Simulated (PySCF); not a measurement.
# C2H6BNS2 (SMILES NB1SCCS1): levels of theory compared

We compute a comparison of 6 runs (HF/STO-3G, HF/3-21G, HF/def2-SVP, B3LYP/6-31G*, B3LYP/pcseg-1, PBE0/def2-SVP) of C2H6BNS2. Input form: a Python script.

The results are computed with PySCF 2.14.0.

## 1. The system as given

The species is C2H6BNS2 (12 atoms), meant as a singlet with charge 0. As SMILES, `NB1SCCS1`. Geometry: relaxed at GFN2-xTB. This is one conformer, not always the lowest.

Bond lengths: N1–B2 1.385 Å, B2–S3 1.817 Å, S3–C4 1.834 Å, C4–C5 1.512 Å, B2–S6 1.817 Å, C5–S6 1.834 Å, N1–H7 1.005 Å, N1–H8 1.005 Å, C4–H9 1.091 Å, C4–H10 1.089 Å, C5–H11 1.089 Å, C5–H12 1.091 Å. Some angles: N1–B2–S3 122.7°, N1–B2–S6 122.7°, S3–B2–S6 114.6°, B2–S3–C4 94.4°, S3–C4–C5 109.6°, C4–C5–S6 109.6°, B2–S6–C5 94.4°, B2–N1–H7 123.3°, B2–N1–H8 123.3°, S3–C4–H9 107.2°.

## 2. Energy and forces at HF/STO-3G (run 1)

run.py

```python
from pyscf import gto

mol = gto.Mole()
mol.atom = [
    ('N', (-0.549800, -2.320300, 0.889060)),
    ('B', (-0.250420, -1.057720, 0.403970)),
    ('S', (1.447400, -0.415970, 0.318400)),
    ('C', (0.931230, 1.300730, -0.069920)),
    ('C', (-0.321280, 1.273580, -0.916360)),
    ('S', (-1.524140, 0.091010, -0.195680)),
    ('H', (0.144780, -2.953370, 1.245280)),
    ('H', (-1.482740, -2.693000, 0.919740)),
    ('H', (0.755180, 1.806860, 0.880680)),
    ('H', (1.757170, 1.782290, -0.591720)),
    ('H', (-0.801910, 2.250360, -0.952080)),
    ('H', (-0.105480, 0.935540, -1.931360)),
]
mol.basis = 'sto-3g'
mol.max_memory = 1860
mol.verbose = 4
mol.build()

mf = mol.RHF()
mf.conv_tol = 1e-10
mf.kernel()
if not mf.converged:
    mf = mf.newton().run(mf.mo_coeff, mf.mo_occ)

etot = mf.e_tot
print('Final energy', etot)
grad = mf.nuc_grad_method().kernel()
mf.analyze()
```

On the command line:

```console
$ OMP_NUM_THREADS=1 python run.py
```

Output:

```text
PySCF version 2.14.0

[... 65 lines left out ...]
Final energy -942.9110905831403
[... 16 lines left out ...]
Two-electron Coulomb Energy =          782.702008871705402
[... 6 lines left out ...]
MO #4   energy= -11.044396383711   occ= 2
[... 4 lines left out ...]
MO #9   energy= -6.25101844251001  occ= 2
[... 4 lines left out ...]
MO #14  energy= -6.24671931609193  occ= 2
[... 4 lines left out ...]
MO #19  energy= -0.728938181416581 occ= 2
[... 4 lines left out ...]
MO #24  energy= -0.493865567767628 occ= 2
[... 4 lines left out ...]
MO #29  energy= -0.295249929708919 occ= 2
[... 4 lines left out ...]
MO #34  energy= 0.491206129050532  occ= 0
[... 4 lines left out ...]
MO #39  energy= 0.693110717088935  occ= 0
[... 4 lines left out ...]
MO #44  energy= 0.937683161180212  occ= 0
[... 20 lines left out ...]
pop of  2 S 3pz           1.83299
pop of  3 C 1s            1.99980
pop of  3 C 2s            1.07280
pop of  3 C 2px           1.00855
pop of  3 C 2py           1.01240
pop of  3 C 2pz           1.02678
pop of  4 C 1s            1.99980
pop of  4 C 2s            1.07284
pop of  4 C 2px           0.99072
pop of  4 C 2py           1.03087
pop of  4 C 2pz           1.02606
pop of  5 S 1s            2.00000
pop of  5 S 2s            1.99967
pop of  5 S 3s            1.76499
pop of  5 S 2px           1.99932
pop of  5 S 2py           1.99936
pop of  5 S 2pz           1.99973
pop of  5 S 3px           1.31122
pop of  5 S 3py           1.19767
pop of  5 S 3pz           1.65182
pop of  6 H 1s            0.86486
pop of  7 H 1s            0.86486
pop of  8 H 1s            0.96999
pop of  9 H 1s            0.96478
pop of  10 H 1s           0.96480
pop of  11 H 1s           0.97001
 ** Mulliken atomic charges  **
charge of    0N =     -0.26030
charge of    1B =     -0.05219
charge of    2S =      0.07617
charge of    3C =     -0.12032
charge of    4C =     -0.12029
charge of    5S =      0.07622
charge of    6H =      0.13514
charge of    7H =      0.13514
charge of    8H =      0.03001
charge of    9H =      0.03522
charge of   10H =      0.03520
charge of   11H =      0.02999
Dipole moment(X, Y, Z, Debye): -0.17020, -0.71720,  0.27575
```

It took 8.1 s on 1 thread of Intel Xeon at 2.50GHz (Skylake/Cascade Lake), shared host; peak memory 0.12 GiB.

## 3. Energy and gradient at HF/3-21G (run 2)

calc.py

```python
import pyscf.grad
from pyscf import gto

system = gto.Mole()
system.atom = [
    ('N', (-0.549800, -2.320300, 0.889060)),
    ('B', (-0.250420, -1.057720, 0.403970)),
    ('S', (1.447400, -0.415970, 0.318400)),
    ('C', (0.931230, 1.300730, -0.069920)),
    ('C', (-0.321280, 1.273580, -0.916360)),
    ('S', (-1.524140, 0.091010, -0.195680)),
    ('H', (0.144780, -2.953370, 1.245280)),
    ('H', (-1.482740, -2.693000, 0.919740)),
    ('H', (0.755180, 1.806860, 0.880680)),
    ('H', (1.757170, 1.782290, -0.591720)),
    ('H', (-0.801910, 2.250360, -0.952080)),
    ('H', (-0.105480, 0.935540, -1.931360)),
]
system.basis = '3-21g'
system.spin = 0
system.verbose = 3
system.charge = 0
system.max_memory = 1860
system.build()

calc0 = system.RHF()
calc0.conv_tol = 1e-10
calc0.kernel()
if not calc0.converged:
    calc0 = calc0.newton().run(calc0.mo_coeff, calc0.mo_occ)

etot = calc0.e_tot
print('E = %.10f Eh' % etot)
grad = calc0.Gradients().kernel()
dip = calc0.dip_moment()
pop, q = calc0.mulliken_pop()
```

On the command line:

```console
$ OMP_NUM_THREADS=1 python calc.py
```

Output:

```text
converged SCF energy = -948.716281975184
E = -948.7162819752 Eh
--------------- RHF gradients ---------------
         x                y                z
0 N     0.0039447635     0.0166407635    -0.0063519706
1 B     0.0038441451     0.0160733690    -0.0062732760
2 S    -0.0219820339     0.0155192352    -0.0023096078
3 C    -0.0087758200    -0.0300824903    -0.0047902701
4 C    -0.0031459051    -0.0203822910     0.0241549523
5 S     0.0263287259     0.0030790661    -0.0047128904
6 H     0.0017157725    -0.0038078373     0.0008109831
7 H    -0.0032257438    -0.0024006349     0.0015931855
8 H    -0.0004953593     0.0018629707     0.0088662374
9 H     0.0065580435     0.0020348760    -0.0033294345
10 H    -0.0046426801     0.0060563273     0.0002474744
11 H    -0.0001239084    -0.0045933542    -0.0079053832
----------------------------------------------
Dipole moment(X, Y, Z, Debye): -0.09636, -0.40412,  0.15811
 ** Mulliken pop  **
pop of  0 N 1s            1.98728
pop of  0 N 2s            0.35934
pop of  0 N 3s            1.30467
pop of  0 N 2px           0.56481
pop of  0 N 2py           0.61968
pop of  0 N 2pz           0.68661
pop of  0 N 3px           0.69049
pop of  0 N 3py           0.74457
pop of  0 N 3pz           0.97752
pop of  1 B 1s            1.98898
pop of  1 B 2s            0.39607
pop of  1 B 3s            0.44082
pop of  1 B 2px           0.49813
pop of  1 B 2py           0.50623
pop of  1 B 2pz           0.25898
pop of  1 B 3px           0.15282
pop of  1 B 3py           0.11339
pop of  1 B 3pz           0.24919
pop of  2 S 1s            1.99860
pop of  2 S 2s            1.96239
pop of  2 S 3s            0.97679
pop of  2 S 4s            0.92710
pop of  2 S 2px           1.96297
pop of  2 S 2py           1.95802
pop of  2 S 2pz           1.96752
pop of  2 S 3px           0.84108
pop of  2 S 3py           0.68475
pop of  2 S 3pz           0.93991
pop of  2 S 4px           0.51410
pop of  2 S 4py           0.26728
pop of  2 S 4pz           0.91538
pop of  3 C 1s            1.98898
pop of  3 C 2s            0.34047
pop of  3 C 3s            1.20425
pop of  3 C 2px           0.54733
pop of  3 C 2py           0.46164
pop of  3 C 2pz           0.56554
pop of  3 C 3px           0.46715
pop of  3 C 3py           0.56386
pop of  3 C 3pz           0.55671
pop of  4 C 1s            1.98898
pop of  4 C 2s            0.34047
pop of  4 C 3s            1.20425
pop of  4 C 2px           0.49898
pop of  4 C 2py           0.52500
pop of  4 C 2pz           0.55043
pop of  4 C 3px           0.43643
pop of  4 C 3py           0.61158
pop of  4 C 3pz           0.53971
pop of  5 S 1s            1.99860
pop of  5 S 2s            1.96239
pop of  5 S 3s            0.97681
pop of  5 S 4s            0.92711
pop of  5 S 2px           1.96243
pop of  5 S 2py           1.96064
pop of  5 S 2pz           1.96545
pop of  5 S 3px           0.81883
pop of  5 S 3py           0.76425
pop of  5 S 3pz           0.88263
pop of  5 S 4px           0.49460
pop of  5 S 4py           0.42543
pop of  5 S 4pz           0.77676
pop of  6 H 1s            0.43960
pop of  6 H 2s            0.21829
pop of  7 H 1s            0.43956
pop of  7 H 2s            0.21832
pop of  8 H 1s            0.46354
pop of  8 H 2s            0.26861
pop of  9 H 1s            0.46244
pop of  9 H 2s            0.26590
pop of  10 H 1s           0.46244
pop of  10 H 2s           0.26592
pop of  11 H 1s           0.46348
pop of  11 H 2s           0.26872
 ** Mulliken atomic charges  **
charge of    0N =     -0.93497
charge of    1B =      0.39539
charge of    2S =      0.08410
charge of    3C =     -0.69594
charge of    4C =     -0.69583
charge of    5S =      0.08408
charge of    6H =      0.34211
charge of    7H =      0.34212
charge of    8H =      0.26785
charge of    9H =      0.27166
charge of   10H =      0.27164
charge of   11H =      0.26780
```

Wall time 6.3 s (1 thread of Intel Xeon at 2.50GHz (Skylake/Cascade Lake), shared host); peak memory 0.15 GiB.

Runs 3 to 4 aren't shown in full; the table further down has their settings and results.

## 4. Energy and gradient at B3LYP/pcseg-1 (run 5)

calc.py

```python
from pyscf import gto, dft

molecule = gto.M(
    atom='''
N       -0.549800      -2.320300       0.889060
B       -0.250420      -1.057720       0.403970
S        1.447400      -0.415970       0.318400
C        0.931230       1.300730      -0.069920
C       -0.321280       1.273580      -0.916360
S       -1.524140       0.091010      -0.195680
H        0.144780      -2.953370       1.245280
H       -1.482740      -2.693000       0.919740
H        0.755180       1.806860       0.880680
H        1.757170       1.782290      -0.591720
H       -0.801910       2.250360      -0.952080
H       -0.105480       0.935540      -1.931360
''',
    charge=0,
    basis='pcseg-1',
    max_memory=1860,
    verbose=4,
)

mf = dft.RKS(molecule, xc='b3lyp')
mf.grids.level = 5
mf.conv_tol = 1e-10
mf.kernel()
if not mf.converged:
    mf = mf.newton().run(mf.mo_coeff, mf.mo_occ)

e_final = mf.e_tot
print('E = %.10f Eh' % e_final)
grad = mf.nuc_grad_method().kernel()
mf.analyze()
```

On the command line:

```console
$ OMP_NUM_THREADS=1 python calc.py
```

Output:

```text
PySCF version 2.14.0

[... 103 lines left out ...]
MO #1   energy= -88.827761798632   occ= 2
[... 10 lines left out ...]
MO #12  energy= -5.88098065236823  occ= 2
[... 10 lines left out ...]
MO #23  energy= -0.461709965319771 occ= 2
[... 10 lines left out ...]
MO #34  energy= 0.0442624903752544 occ= 0
[... 10 lines left out ...]
MO #45  energy= 0.287244293904303  occ= 0
[... 10 lines left out ...]
MO #56  energy= 0.446734893920736  occ= 0
[... 10 lines left out ...]
MO #67  energy= 0.656631250232428  occ= 0
[... 10 lines left out ...]
MO #78  energy= 0.929378806451065  occ= 0
[... 10 lines left out ...]
MO #89  energy= 1.61954946042623   occ= 0
[... 10 lines left out ...]
MO #100 energy= 2.0160388871498    occ= 0
[... 10 lines left out ...]
MO #111 energy= 2.54834337591198   occ= 0
[... 10 lines left out ...]
MO #122 energy= 3.41693021899036   occ= 0
[... 98 lines left out ...]
pop of  6 H 2pz           0.00122
pop of  7 H 1s            0.75615
pop of  7 H 2s            0.01270
pop of  7 H 2px           0.00115
pop of  7 H 2py           0.00043
pop of  7 H 2pz           0.00105
pop of  8 H 1s            0.88280
pop of  8 H 2s            0.01117
pop of  8 H 2px           0.00007
pop of  8 H 2py           0.00035
pop of  8 H 2pz           0.00095
pop of  9 H 1s            0.87396
pop of  9 H 2s            0.01049
pop of  9 H 2px           0.00070
pop of  9 H 2py           0.00030
pop of  9 H 2pz           0.00027
pop of  10 H 1s           0.87397
pop of  10 H 2s           0.01049
pop of  10 H 2px          0.00031
pop of  10 H 2py          0.00089
pop of  10 H 2pz          0.00008
pop of  11 H 1s           0.88282
pop of  11 H 2s           0.01116
pop of  11 H 2px          0.00011
pop of  11 H 2py          0.00028
pop of  11 H 2pz          0.00098
 ** Mulliken atomic charges  **
charge of    0N =     -0.42900
charge of    1B =      0.00002
charge of    2S =     -0.03039
charge of    3C =     -0.20262
charge of    4C =     -0.20259
charge of    5S =     -0.03034
charge of    6H =      0.22852
charge of    7H =      0.22852
charge of    8H =      0.10467
charge of    9H =      0.11428
charge of   10H =      0.11427
charge of   11H =      0.10465
Dipole moment(X, Y, Z, Debye): -0.07183, -0.29987,  0.11841
```

Run time: 2.9 min. Hardware: 1 thread of Intel Xeon at 2.50GHz (Skylake/Cascade Lake), shared host; peak memory 1.3 GiB.

## 5. Energy and forces at PBE0/def2-SVP (run 6)

run.py

```python
import pyscf.grad
from pyscf import gto, dft

mol = gto.Mole()
mol.atom = '''
N   -0.549800  -2.320300   0.889060
B   -0.250420  -1.057720   0.403970
S    1.447400  -0.415970   0.318400
C    0.931230   1.300730  -0.069920
C   -0.321280   1.273580  -0.916360
S   -1.524140   0.091010  -0.195680
H    0.144780  -2.953370   1.245280
H   -1.482740  -2.693000   0.919740
H    0.755180   1.806860   0.880680
H    1.757170   1.782290  -0.591720
H   -0.801910   2.250360  -0.952080
H   -0.105480   0.935540  -1.931360
'''
mol.verbose = 4
mol.charge = 0
mol.basis = 'def2-svp'
mol.spin = 0
mol.max_memory = 1860
mol.build()

mf = dft.RKS(mol)
mf.xc = 'pbe0'
mf.grids.level = 5
mf.conv_tol = 1e-10
mf.kernel()
if not mf.converged:
    mf = mf.newton().run(mf.mo_coeff, mf.mo_occ)

etot = mf.e_tot
print('E = %.10f Eh' % etot)
grad = mf.Gradients().kernel()
mf.analyze()
```

On the command line:

```console
$ OMP_NUM_THREADS=1 python run.py
```

Output:

```text
PySCF version 2.14.0

[... 102 lines left out ...]
MO #1   energy= -88.9850988150984  occ= 2
[... 10 lines left out ...]
MO #12  energy= -5.92460575821118  occ= 2
[... 10 lines left out ...]
MO #23  energy= -0.469895704210706 occ= 2
[... 10 lines left out ...]
MO #34  energy= 0.0744926524005205 occ= 0
[... 10 lines left out ...]
MO #45  energy= 0.284951094431055  occ= 0
[... 10 lines left out ...]
MO #56  energy= 0.610017708867477  occ= 0
[... 10 lines left out ...]
MO #67  energy= 0.736071244344288  occ= 0
[... 10 lines left out ...]
MO #78  energy= 1.03391992378006   occ= 0
[... 10 lines left out ...]
MO #89  energy= 1.35226047292958   occ= 0
[... 10 lines left out ...]
MO #100 energy= 1.8379707241609    occ= 0
[... 10 lines left out ...]
MO #111 energy= 2.43157140948913   occ= 0
[... 10 lines left out ...]
MO #122 energy= 3.39362896794732   occ= 0
[... 98 lines left out ...]
pop of  6 H 2pz           0.00133
pop of  7 H 1s            0.75537
pop of  7 H 2s            0.01168
pop of  7 H 2px           0.00118
pop of  7 H 2py           0.00042
pop of  7 H 2pz           0.00115
pop of  8 H 1s            0.87595
pop of  8 H 2s            0.00933
pop of  8 H 2px           0.00006
pop of  8 H 2py           0.00032
pop of  8 H 2pz           0.00103
pop of  9 H 1s            0.86990
pop of  9 H 2s            0.00897
pop of  9 H 2px           0.00074
pop of  9 H 2py           0.00028
pop of  9 H 2pz           0.00028
pop of  10 H 1s           0.86991
pop of  10 H 2s           0.00897
pop of  10 H 2px          0.00031
pop of  10 H 2py          0.00094
pop of  10 H 2pz          0.00006
pop of  11 H 1s           0.87598
pop of  11 H 2s           0.00933
pop of  11 H 2px          0.00009
pop of  11 H 2py          0.00028
pop of  11 H 2pz          0.00104
 ** Mulliken atomic charges  **
charge of    0N =     -0.41589
charge of    1B =     -0.03079
charge of    2S =     -0.03123
charge of    3C =     -0.20877
charge of    4C =     -0.20873
charge of    5S =     -0.03119
charge of    6H =      0.23020
charge of    7H =      0.23020
charge of    8H =      0.11330
charge of    9H =      0.11982
charge of   10H =      0.11981
charge of   11H =      0.11328
Dipole moment(X, Y, Z, Debye): -0.08714, -0.36475,  0.14310
```

It took 2.2 min on 1 thread of Intel Xeon at 2.50GHz (Skylake/Cascade Lake), shared host; peak memory 1.3 GiB.

## 6. The series

```tsv
run	level	integration grid	energy (Eh)	dipole moment (D)	HOMO energy (eV)	LUMO energy (eV)	wall time
1	HF/STO-3G	–	-942.911091	0.79	-6.37	9.55	8.1 s
2	HF/3-21G	–	-948.716282	0.44	-9.42	4.53	6.3 s
3	HF/def2-SVP	–	-953.163688	0.24	-9.22	4.14	45 s
4	B3LYP/6-31G* (spherical functions)	5	-955.903227	0.32	-6.17	0.35	1.8 min
5	B3LYP/pcseg-1	5	-955.893253	0.33	-6.39	-0.04	2.9 min
6	PBE0/def2-SVP	5	-955.088943	0.40	-6.43	0.59	2.2 min
```

## 7. Results

```
                       quantity          value
            run 6: total energy  -955.08894 Eh
           run 6: dipole moment         0.40 D
             run 6: HOMO energy       -6.43 eV
             run 6: LUMO energy        0.59 eV
           run 6: HOMO–LUMO gap        7.02 eV
run 6: largest force on an atom     0.532 eV/Å
```

In words: The dipole moment (its size) runs from 0.24 D (HF/def2-SVP) to 0.79 D (HF/STO-3G). The HOMO–LUMO gap runs from 6.35 eV (B3LYP/pcseg-1) to 15.92 eV (HF/STO-3G). The two ends differ in method and basis. Totals of different functionals can't be ranked against each other. In run 1 the basis is minimal, so the values are rough. All runs together took 8 min, the longest 2.9 min.
